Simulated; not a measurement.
**FeOs: a trial structure relaxed**

Where does FeOs go from the start given, NaTl (B32) type (Fd-3m, No. 227)?

Computed with an electronic-structure code (DFT PBE, scalar-relativistic, plane waves, PAW, unless a step's input says otherwise).

### Step 1. Starting point

The structure is cubic, space group Fd-3m (No. 227). Conventional cell: a = 5.926 Å, b = 5.926 Å, c = 5.926 Å, α = 90.00°, β = 90.00°, γ = 90.00°. Around Fe (site symmetry -43m) lie 4 Fe at 2.57 Å and 4 Os at 2.57 Å. Around Os (site symmetry -43m) lie 4 Fe at 2.57 Å and 4 Os at 2.57 Å.

Structure file:

```cif
data_structure
_symmetry_space_group_name_H-M 'Fd-3m:1'
_symmetry_Int_Tables_number 227
_cell_length_a 5.9259
_cell_length_b 5.9259
_cell_length_c 5.9259
_cell_angle_alpha 90.000
_cell_angle_beta 90.000
_cell_angle_gamma 90.000
_cell_volume 208.10
loop_
_atom_site_label
_atom_site_type_symbol
_atom_site_symmetry_multiplicity
_atom_site_Wyckoff_symbol
_atom_site_fract_x
_atom_site_fract_y
_atom_site_fract_z
_atom_site_occupancy
Fe1 Fe 8 a 0.50000 0.00000 0.50000 1
Os1 Os 8 b 0.00000 0.00000 0.50000 1
```

This is candidate A: NaTl (B32) type (Fd-3m, No. 227).

### Step 2. A first look at the start (candidate A)

Input file input.yaml:

```yaml
crystal:
  lattice:
    - [0.0, 2.9629591643, 2.9629591643]
    - [2.9629591643, 0.0, 2.9629591643]
    - [2.9629591643, 2.9629591643, 0.0]
  atoms:
    - { symbol: Fe, position: [0.5, 0.5, 0.5], spin: 4.0 }
    - { symbol: Fe, position: [0.75, 0.75, 0.75], spin: 4.0 }
    - { symbol: Os, position: [0.0, 0.0, 0.0] }
    - { symbol: Os, position: [0.25, 0.25, 0.25] }
basis:
  ecutwfc: 420
kpoints:
  mp_grid: { grid: [6, 6, 6] }
hamiltonian:
  xc: pbe
scf:
  occupations: { method: gaussian, width: 0.1 }
  lower_state_search: "off"
output:
  forces: true
  stress: true
  eigenvalues: true
  populations: true
magnetization:
  spin_polarized: true
```

Launch:

```bash
> dft run input.yaml --threads 1 --pin off --max-ram 2560MiB --backend cpu --events-out ev --progress --plain --runs-dir out
```

The log of the run, shortened:

```text
Warning: RAYON_NUM_THREADS=1 ignored (pool sized by the plan → 1); use --threads N
[...]
Pseudopotentials: kind: paw
Pseudopotential: Fe, paw, valence charge 16, recommended cutoff 420 eV (normal), Fe.paw
Pseudopotential: Os, paw, valence charge 16, recommended cutoff 420 eV (normal), Os.paw
Functional definition: PBE
[...]
Crystal: 4 atoms, lattice volume = 52.024 Å³
Basis set: ecut = 420 eV, 965 PW (Γ), exchange–correlation on 60×60×60 points (8 copies of the dense FFT grid, shifted against one another)
Bands: 44, of which v1, the nominal top of the filled ones, is band 32 counted from 1 (31 counted from 0)
Symmetry: 48 space group operations
Space group: Fd-3m (ITA 227), of the structure as read, at distance tolerance 3.7e-5 Å
Magnetic group: BNS 227.128 (UNI 1630), of the structure as read, at distance tolerance 3.7e-5 Å
k-points: 16 of 216
[...]
Starting moments: Σ|m| = 8 μB on 2 of 4 sites
[...]
SCF iter   1: F=—  HF=-31728.891359 eV  |F-HF|=—  |Δ(HF+E_count)|=         —  Δρ=9.31e-2 (↑5.76e-2 ↓9.31e-2)  dr2=4.29e0  dr2_m=2.18e0  M=5.791 μB ∫|m|=5.996 μB  β_m=0.30  ethr=3.10e-3  ⟨swp⟩=5.5  Hψ=4575  notcnv=0  defer=14
[...]
spin=Collinear: Kerker preconditioning applied to the charge; magnetization (m = ρ↑ − ρ↓) channel mixes plain (no charge-response kernel on spin).
[...]
spin-set hold released at iteration 3 (the charge has settled, or the pull on large starting moments outlasts its swing): the magnetisation degrees of freedom join the quasi-Newton model from the next iteration; the mixer history was flushed
[...]
SCF iter  13: F=-31728.805516 eV  HF=-31728.805516 eV  |F-HF|=6.84e-9  |Δ(HF+E_count)|=   4.64e-9  Δρ=2.35e-6 (↑1.95e-6 ↓2.35e-6)  dr2=8.03e-9  dr2_m=1.04e-9  M=5.770 μB ∫|m|=6.020 μB  ethr=1.56e-10  ⟨swp⟩=8.2  Hψ=4724  notcnv=0
[...]
SCF converged after 13 iterations
Magnetization: 5.7696 μB (34.8848 up, 29.1152 down)
Absolute magnetization: 6.0235 μB (∫|ρ↑−ρ↓|, with the PAW one-centre terms)
Spin contamination: 0.2506 ħ² per cell (⟨S²⟩ above its minimum at these occupations)
Per-site moments (μB) at R_I (Å): [(2.5909257337395073, 1.0584741364971304), (2.5909257337395073, 1.0584741364971302), (0.3038568212842242, 1.0584741364971302), (0.30385682128422536, 1.0584741364971304)]
Free energy (F): -31728.805516 eV
[...]
E sigma→0 (E₀):  -31728.793125 eV
Entropy (-TS):   -0.024783 eV (-6.196 meV/atom)
Fermi energy:    22.377686 eV
[...]
--- Forces (eV/Å), atoms counted from 1 ---
  atom   1  Fe    -0.00000000     0.00000000    -0.00000000
  atom   2  Fe    -0.00000000     0.00000000    -0.00000000
  atom   3  Os     0.00000000    -0.00000000    -0.00000000
  atom   4  Os    -0.00000000    -0.00000000    -0.00000000
[...]
--- Stress (GPa, compression-positive) ---
        8.816526      -0.000000      -0.000000
       -0.000000       8.816526       0.000000
       -0.000000       0.000000       8.816526
  P = ⅓ Tr σ = 8.8165 GPa (88.165 kbar)
--- Band table (eV; the first three rows and the last of 32) ---
[...]
--- Löwdin populations: 4 sites ---
  site symbol       q [e]    m [muB]
     0     Fe     15.6751     2.6002
     1     Fe     15.6751     2.6002
     2     Os     15.9060     0.3469
     3     Os     15.9060     0.3469
  spilling = 0.013090 (of n_electrons = 64.000000)
```

Run time: 2.9 s. Hardware: 1 thread of Intel Xeon 6975P-C (Granite Rapids), shared host; peak memory 0.39 GiB.

Site by site:

| atom | moment in the atom's sphere (μB) | Löwdin electrons |
| --- | --- | --- |
| Fe1 | 2.59 | 15.68 |
| Fe2 | 2.59 | 15.68 |
| Os3 | 0.30 | 15.91 |
| Os4 | 0.30 | 15.91 |

The Löwdin counts miss 0.84 of the 64 electrons, which the atomic orbitals do not span, so they are no charges.

Read-out: pressure 8.8 GPa, largest force 0.00 eV/Å, gap on this mesh none (metal). Stress or forces are large, so a loose relaxation on a coarse mesh comes first.

### Step 3. A loose first relaxation (candidate A)

Input file input.yaml:

```yaml
crystal:
  lattice:
    - [0.0, 2.9629591643, 2.9629591643]
    - [2.9629591643, 0.0, 2.9629591643]
    - [2.9629591643, 2.9629591643, 0.0]
  atoms:
    - { symbol: Fe, position: [0.5, 0.5, 0.5], spin: 2.85 }
    - { symbol: Fe, position: [0.75, 0.75, 0.75], spin: 2.85 }
    - { symbol: Os, position: [0.0, 0.0, 0.0], spin: 0.33 }
    - { symbol: Os, position: [0.25, 0.25, 0.25], spin: 0.33 }
basis:
  ecutwfc: 420
kpoints:
  mp_grid: { grid: [6, 6, 6] }
hamiltonian:
  xc: pbe
scf:
  occupations: { method: gaussian, width: 0.1 }
  lower_state_search: "off"
output:
  forces: true
  stress: true
  eigenvalues: true
  populations: true
magnetization:
  spin_polarized: true
relax:
  adjacent_minimum: "off"
  f_tol: 0.04
  max_steps: 70
  cell: { stress_tol: 0.4 }
```

Launch:

```bash
> dft run input.yaml --threads 1 --pin off --max-ram 2560MiB --backend cpu --events-out ev --progress --plain --runs-dir out
```

The log of the run:

```text
Warning: RAYON_NUM_THREADS=1 ignored (pool sized by the plan → 1); use --threads N
Engine: dft, x86_64-unknown-linux-gnu
[... 4 set-up lines as earlier in the session ...]
  parameter kappa = 0.804
  parameter beta = 0.06672455060314922
  exchange = pbe_x(kappa = kappa, mu = beta*pi^2/3)
  correlation = pbe_c(beta = beta)
Crystal: 4 atoms, lattice volume = 52.024 Å³
Basis set: ecut = 420 eV, 965 PW (Γ), exchange–correlation on 60×60×60 points (8 copies of the dense FFT grid, shifted against one another)
Bands: 43, of which v1, the nominal top of the filled ones, is band 32 counted from 1 (31 counted from 0)
[... 2 set-up lines as earlier in the session ...]
Magnetic group: BNS 227.128 (UNI 1630), of the structure as read, at distance tolerance 3.7e-5 Å
k-points: 16 of 216
Non-local potential: Fe, projectors of the file, l = 0: 3, l = 1: 2, l = 2: 3, l = 3: 1
Non-local potential: Os, projectors of the file, l = 0: 3, l = 1: 2, l = 2: 2, l = 3: 1
PAW form: soft (Blöchl's): semilocal exchange-correlation on the pseudo side does not see the compensation charge
PAW one-centre angular grid: Fe, 590 points (default); XC on 64 Gauss nodes
PAW one-centre angular grid: Os, 590 points (default); XC on 64 Gauss nodes
Initial density: superposition of atomic densities (chi_scale 0.1, normalization cell)
Starting moments: Σ|m| = 6.36 μB on 4 of 4 sites
Initial wavefunctions: pseudopotential atomic-orbital guess
Functional: x = pbe(κ = 0.804, μ = 0.2195149727645171), c = pbe(β = 0.06672455060314922)
SCF iter   1: F=—  HF=-31729.443952 eV  |F-HF|=—  |Δ(HF+E_count)|=         —  Δρ=7.37e-2 (↑4.66e-2 ↓7.37e-2)  dr2=9.26e0  dr2_m=4.80e-1  M=4.893 μB ∫|m|=4.978 μB  β_m=0.30  ethr=3.10e-3  ⟨swp⟩=5.1  Hψ=4330  notcnv=0  defer=7
preconditioner: auto → Kerker (q_TF=auto, 2.824 Å⁻¹)  [metal: Δε(μ)=0.014 eV  Ē_g=7.683 eV  σ=0.100 eV  W_gap=0.08  n_scr=14 (ndim 8)  ℏωp=29.1 eV  f_vac=0.000  D(μ)=6.51/eV (n_scr^D=112)]
spin=Collinear: Kerker preconditioning applied to the charge; magnetization (m = ρ↑ − ρ↓) channel mixes plain (no charge-response kernel on spin).
SCF iter   2: F=—  HF=-31728.907588 eV  |F-HF|=—  |Δ(HF+E_count)|=   5.36e-1  Δρ=4.63e-2 (↑3.83e-2 ↓4.63e-2)  dr2=2.20e0  dr2_m=8.94e-2  M=5.620 μB ∫|m|=5.712 μB  β_m=0.30  ethr=3.10e-3  ⟨swp⟩=2.2  Hψ=2081  notcnv=0  defer=113
SCF iter   3: F=—  HF=-31728.775106 eV  |F-HF|=—  |Δ(HF+E_count)|=   1.32e-1  Δρ=2.16e-2 (↑1.55e-2 ↓2.16e-2)  dr2=5.34e-1  dr2_m=4.42e-2  M=5.504 μB ∫|m|=5.636 μB  β_m=0.30  ethr=3.10e-3  ⟨swp⟩=2.0  Hψ=1842  notcnv=0  defer=110
SCF iter   4: F=—  HF=-31728.726158 eV  |F-HF|=—  |Δ(HF+E_count)|=   4.89e-2  Δρ=1.32e-2 (↑9.17e-3 ↓1.32e-2)  dr2=3.12e-2  dr2_m=5.41e-2  M=5.669 μB ∫|m|=5.812 μB  β_m=0.30  ethr=8.35e-4  ⟨swp⟩=2.0  Hψ=2144  notcnv=0  defer=110
SCF iter   5: F=—  HF=-31728.758652 eV  |F-HF|=—  |Δ(HF+E_count)|=   3.25e-2  Δρ=1.00e-2 (↑5.95e-3 ↓1.00e-2)  dr2=1.02e-2  dr2_m=2.91e-2  M=5.657 μB ∫|m|=5.826 μB  β_m=0.30  ethr=4.88e-5  ⟨swp⟩=2.2  Hψ=2086  notcnv=0  defer=110
SCF iter   6: F=—  HF=-31728.778313 eV  |F-HF|=—  |Δ(HF+E_count)|=   1.97e-2  Δρ=7.26e-3 (↑7.26e-3 ↓5.22e-3)  dr2=5.08e-3  dr2_m=1.77e-2  M=5.658 μB ∫|m|=5.843 μB  β_m=1.00  ethr=1.59e-5  ⟨swp⟩=2.1  Hψ=1806  notcnv=0  defer=110
SCF iter   7: F=—  HF=-31728.791434 eV  |F-HF|=—  |Δ(HF+E_count)|=   1.31e-2  Δρ=2.41e-3 (↑2.41e-3 ↓1.83e-3)  dr2=2.87e-4  dr2_m=2.02e-3  M=5.687 μB ∫|m|=5.917 μB  β_m=1.00  ethr=7.93e-6  ⟨swp⟩=2.0  Hψ=2314  notcnv=0  defer=110
SCF iter   8: F=—  HF=-31728.795648 eV  |F-HF|=—  |Δ(HF+E_count)|=   4.21e-3  Δρ=8.48e-4 (↑8.48e-4 ↓7.44e-4)  dr2=9.09e-5  dr2_m=2.78e-4  M=5.706 μB ∫|m|=5.947 μB  β_m=0.30  ethr=4.48e-7  ⟨swp⟩=2.0  Hψ=2292  notcnv=0  defer=110
Mixer restart at iter 8: flushing history
spin-set hold released at iteration 8 (site moments contracting): the magnetisation degrees of freedom join the quasi-Newton model from the next iteration; the mixer history was flushed
SCF iter   9: F=—  HF=-31728.800316 eV  |F-HF|=—  |Δ(HF+E_count)|=   4.67e-3  Δρ=1.29e-3 (↑7.39e-4 ↓1.29e-3)  dr2=3.10e-4  dr2_m=4.51e-4  M=5.719 μB ∫|m|=5.962 μB  β_m=0.65  ethr=1.42e-7  ⟨swp⟩=2.0  Hψ=2282  notcnv=0  defer=110
SCF iter  10: F=—  HF=-31728.805999 eV  |F-HF|=—  |Δ(HF+E_count)|=   5.68e-3  Δρ=2.32e-3 (↑2.32e-3 ↓1.71e-3)  dr2=8.28e-3  dr2_m=9.91e-5  M=5.730 μB ∫|m|=5.978 μB  β_m=0.56  ethr=1.42e-7  ⟨swp⟩=2.8  Hψ=2488  notcnv=0  defer=110
SCF iter  11: F=—  HF=-31728.805477 eV  |F-HF|=—  |Δ(HF+E_count)|=   5.22e-4  Δρ=1.18e-3 (↑4.32e-4 ↓1.18e-3)  dr2=6.82e-4  dr2_m=2.59e-4  M=5.759 μB ∫|m|=6.007 μB  β_m=0.75  ethr=1.42e-7  ⟨swp⟩=2.8  Hψ=2531  notcnv=0  defer=110
SCF iter  12: F=—  HF=-31728.805515 eV  |F-HF|=—  |Δ(HF+E_count)|=   3.79e-5  Δρ=2.95e-4 (↑2.95e-4 ↓9.35e-5)  dr2=4.66e-5  dr2_m=9.12e-6  M=5.764 μB ∫|m|=6.014 μB  β_m=0.83  ethr=1.42e-7  ⟨swp⟩=2.1  Hψ=2100  notcnv=0  defer=110
SCF iter  13: F=—  HF=-31728.805516 eV  |F-HF|=—  |Δ(HF+E_count)|=   1.61e-6  Δρ=5.92e-5 (↑5.92e-5 ↓3.00e-5)  dr2=1.89e-6  dr2_m=5.70e-7  M=5.768 μB ∫|m|=6.018 μB  β_m=0.91  ethr=7.28e-8  ⟨swp⟩=1.6  Hψ=1413  notcnv=0  defer=110
SCF iter  14: F=—  HF=-31728.805516 eV  |F-HF|=—  |Δ(HF+E_count)|=   3.07e-7  Δρ=1.91e-5 (↑1.24e-5 ↓1.91e-5)  dr2=2.08e-7  dr2_m=8.79e-8  M=5.769 μB ∫|m|=6.019 μB  β_m=0.95  ethr=2.96e-9  ⟨swp⟩=2.0  Hψ=1632  notcnv=0  defer=110
SCF iter  15: F=—  HF=-31728.805516 eV  |F-HF|=—  |Δ(HF+E_count)|=   5.14e-8  Δρ=1.04e-5 (↑8.64e-6 ↓1.04e-5)  dr2=1.62e-7  dr2_m=4.16e-9  M=5.769 μB ∫|m|=6.020 μB  β_m=0.84  ethr=1.56e-10  ⟨swp⟩=8.6  Hψ=4787  notcnv=0
SCF iter  16: F=-31728.805516 eV  HF=-31728.805516 eV  |F-HF|=5.12e-9  |Δ(HF+E_count)|=   1.39e-8  Δρ=2.51e-6 (↑9.98e-7 ↓2.51e-6)  dr2=6.74e-9  dr2_m=4.05e-10  M=5.769 μB ∫|m|=6.020 μB  ethr=1.56e-10  ⟨swp⟩=2.2  Hψ=3946  notcnv=0
SCF 1 converged in 16 iterations: F = -31728.805516 eV  dr2 = 6.74e-9
relax step   1: F+E_penalty+E_count = -31728.80551648 eV  Δ(F+E_penalty+E_count) = +0.000e0 eV  max|allowed force component| = 1.850e-17 eV/Å  Δτ_max = 0.0000 Å  P = +8.816 GPa  Ω = 52.024 Å³  (16 SCF iters, dr2 threshold 1.00e-7 eV, accepted)
[... 17 lines left out ...]
relax step   2: F+E_penalty+E_count = -31728.84522000 eV  Δ(F+E_penalty+E_count) = -3.970e-2 eV  max|allowed force component| = 8.674e-17 eV/Å  Δτ_max = 0.0000 Å  P = -3.083 GPa  Ω = 54.507 Å³  energy of the carried Pulay correction = -1.475e-3 eV  (8 SCF iters, dr2 threshold 4.00e-7 eV, accepted)
[... 13 lines left out ...]
relax step   3: F+E_penalty+E_count = -31728.85229446 eV  Δ(F+E_penalty+E_count) = -7.074e-3 eV  max|allowed force component| = 7.112e-17 eV/Å  Δτ_max = 0.0000 Å  P = -0.114 GPa  Ω = 53.842 Å³  energy of the carried Pulay correction = -1.087e-3 eV  (8 SCF iters, dr2 threshold 4.00e-7 eV, accepted)
[... 11 lines left out ...]
relax step   4: F+E_penalty+E_count = -31728.85338553 eV  Δ(F+E_penalty+E_count) = -1.091e-3 eV  max|allowed force component| = 6.708e-17 eV/Å  Δτ_max = 0.0000 Å  P = -0.126 GPa  Ω = 53.842 Å³  stress off target by 1.26e-1 GPa  SCF on the basis re-selected at this cell (its energy is not comparable with the rows above)  (6 SCF iters)
basis re-selected at this cell: Δ(F+E_penalty+E_count) = -1.091e-3 eV, ΔP = -0.012 GPa vs the last step (what re-selecting the basis moved, of the pressure what is left beyond the Pulay correction that the steps carried, after the strain that the cell walked since its last selection, with what the two solves' SCF thresholds leave and, on support functions, any second-order correction that the steps lacked; it is no measure of the basis error at this ecutwfc). This SCF's stress stands 1.26e-1 GPa from its target on what of the cell is left free (relax.cell.stress_tol is 4.00e-1 GPa) and its largest allowed force component is 6.71e-17 eV/Å (relax.f_tol is 4.00e-2 eV/Å): within both
SCF converged after 6 iterations
Magnetization: 6.0968 μB (35.0484 up, 28.9516 down)
Absolute magnetization: 6.3515 μB (∫|ρ↑−ρ↓|, with the PAW one-centre terms)
Spin contamination: 0.2445 ħ² per cell (⟨S²⟩ above its minimum at these occupations)
Per-site moments (μB) at R_I (Å): [(2.701095834610986, 1.070657788474732), (2.7010958346109866, 1.0706577884747315), (0.35563479215502886, 1.0706577884747315), (0.3556347921550297, 1.0706577884747321)]
Free energy (F): -31728.853386 eV
Harris-Foulkes:  -31728.853386 eV  (|F-HF|=4.22e-10)
Internal energy: -31728.828501 eV  (E = F + TS)
E sigma→0 (E₀):  -31728.840943 eV
Entropy (-TS):   -0.024884 eV (-6.221 meV/atom)
Fermi energy:    21.479176 eV
--- Per-component energies (eV) ---
  E_band       = -616.943646
  E_kinetic    = 1817.214586
  E_local      = -6030.860954  (includes V_loc(G=0)·N_el)
  E_nonlocal   = 439.830641
  E_hartree    = 2522.444025
  E_xc         = -766.386083
  E_vxc        = -867.923360  (∫ρ·V_xc dr)
  E_paw        = -20758.752524  (= ΣΔE_a)
  E_vpaw       = -1020.092780  (= ΣTr[D̂ρ^β])
  E_aug_tail   = 0.001453  (compensation charges beyond the density's cutoff)
  E_ewald      = -8952.319644
  E_smearing   = -0.024884  (= −TS)
  E_closure    = -0.000000  (closes the sum)
  Σ components = -31728.853386   (vs F -31728.853386, Δ=0.00e0)
--- Forces (eV/Å), atoms counted from 1 ---
  atom   1  Fe     0.00000000     0.00000000     0.00000000
  atom   2  Fe    -0.00000000    -0.00000000    -0.00000000
  atom   3  Os    -0.00000000    -0.00000000    -0.00000000
  atom   4  Os     0.00000000     0.00000000     0.00000000
  max |Σ_I F_I| component: 1.85e-17 eV/Å
--- Stress (GPa, compression-positive) ---
       -0.126146       0.000000       0.000000
        0.000000      -0.126146       0.000000
        0.000000       0.000000      -0.126146
  P = ⅓ Tr σ = -0.1261 GPa (-1.261 kbar)
--- Band table (eV; the first three rows and the last of 32) ---
  k-point 0 ↑: bands = ["-67.2566", "-67.2226", "-65.1894", "-65.0762", "-33.3325", "-33.3325", "-33.3325", "-33.2491", "-33.2491", "-33.2491", "-24.8104", "-24.8104", "-24.8104", "-24.3728", "-24.3728", "-24.3728", "11.5811", "15.2525", "15.2525", "17.1339", "17.1339", "17.1339", "17.4017", "17.4017", "17.4017", "18.4594", "18.4594", "18.4594", "19.5059", "19.5059", "20.4611", "20.4611", "21.7349", "21.7349", "21.7349", "22.1319", "22.1319", "28.6150", "28.7154", "28.8093", "28.8093", "28.8093", "31.4258"]
[... 3 lines left out ...]
--- Relaxed structure (3 steps of the walk, 3 accepted, 1 SCFs on fresh bases) ---
  F+E_penalty+E_count = -31728.85338553 eV   max|allowed force component| = 6.708e-17 eV/Å   (the final SCF, on the basis selected at the relaxed cell)
  cell:  # Å, volume = 53.8416 Å³
    - [4.888372544059207e-34, 2.9970645449011197, 2.9970645449011197]
    - [2.9970645449011197, 1.401227309046287e-34, 2.9970645449011197]
    - [2.9970645449011197, 2.9970645449011197, 1.703765023499463e-34]
  atoms:
    - { symbol: Fe, position: [0.5, 0.5, 0.5] }
    - { symbol: Fe, position: [0.7500000000000001, 0.7500000000000001, 0.7500000000000001] }
    - { symbol: Os, position: [1.4906674562844068e-33, -2.8272344585778215e-33, 1.0092807435631107e-35] }
    - { symbol: Os, position: [0.25, 0.25, 0.25] }
--- Löwdin populations: 4 sites ---
  site symbol       q [e]    m [muB]
     0     Fe     15.6531     2.7105
     1     Fe     15.6531     2.7105
     2     Os     15.9214     0.4045
     3     Os     15.9214     0.4045
  spilling = 0.013295 (of n_electrons = 64.000000)
```

It took 10 s on 1 thread of Intel Xeon 6975P-C (Granite Rapids), shared host; peak memory 0.4 GiB.

Step by step:

```
step  energy from step 1 (eV/cell)  largest force component (eV/Å)  pressure (GPa)  volume (Å³)
   1                        0.0000                          0.0000            8.82        52.02
   2                       -0.0397                          0.0000           -3.08        54.51
   3                       -0.0468                          0.0000           -0.11        53.84
   4                       -0.0479                          0.0000           -0.13        53.84
```

Step 1 is the start. Step 4 repeats the geometry before it on a plane-wave basis chosen anew for that cell, so its energy need not be comparable with the rows above.

Lengths and angles in the start's conventional setting:

|  | before | after | change |
| --- | --- | --- | --- |
| a (Å) | 5.926 | 5.994 | +1.2 % |
| b (Å) | 5.926 | 5.994 | +1.2 % |
| c (Å) | 5.926 | 5.994 | +1.2 % |
| volume (Å³/atom) | 13.01 | 13.46 | +3.5 % |
| shortest distance (Å) | 2.566 | 2.596 | +1.2 % |
| space group (0.01 Å) | Fd-3m | Fd-3m | same |

The run keeps the 48 symmetry operations of the start, so it could not have lowered the symmetry.

By site:

| atom | moment in the atom's sphere (μB) | Löwdin electrons |
| --- | --- | --- |
| Fe1 | 2.70 | 15.65 |
| Fe2 | 2.70 | 15.65 |
| Os3 | 0.36 | 15.92 |
| Os4 | 0.36 | 15.92 |

The Löwdin counts miss 0.85 of the 64 electrons, which the atomic orbitals do not span, so they are no charges.

(Continued in part 2 of 2.)
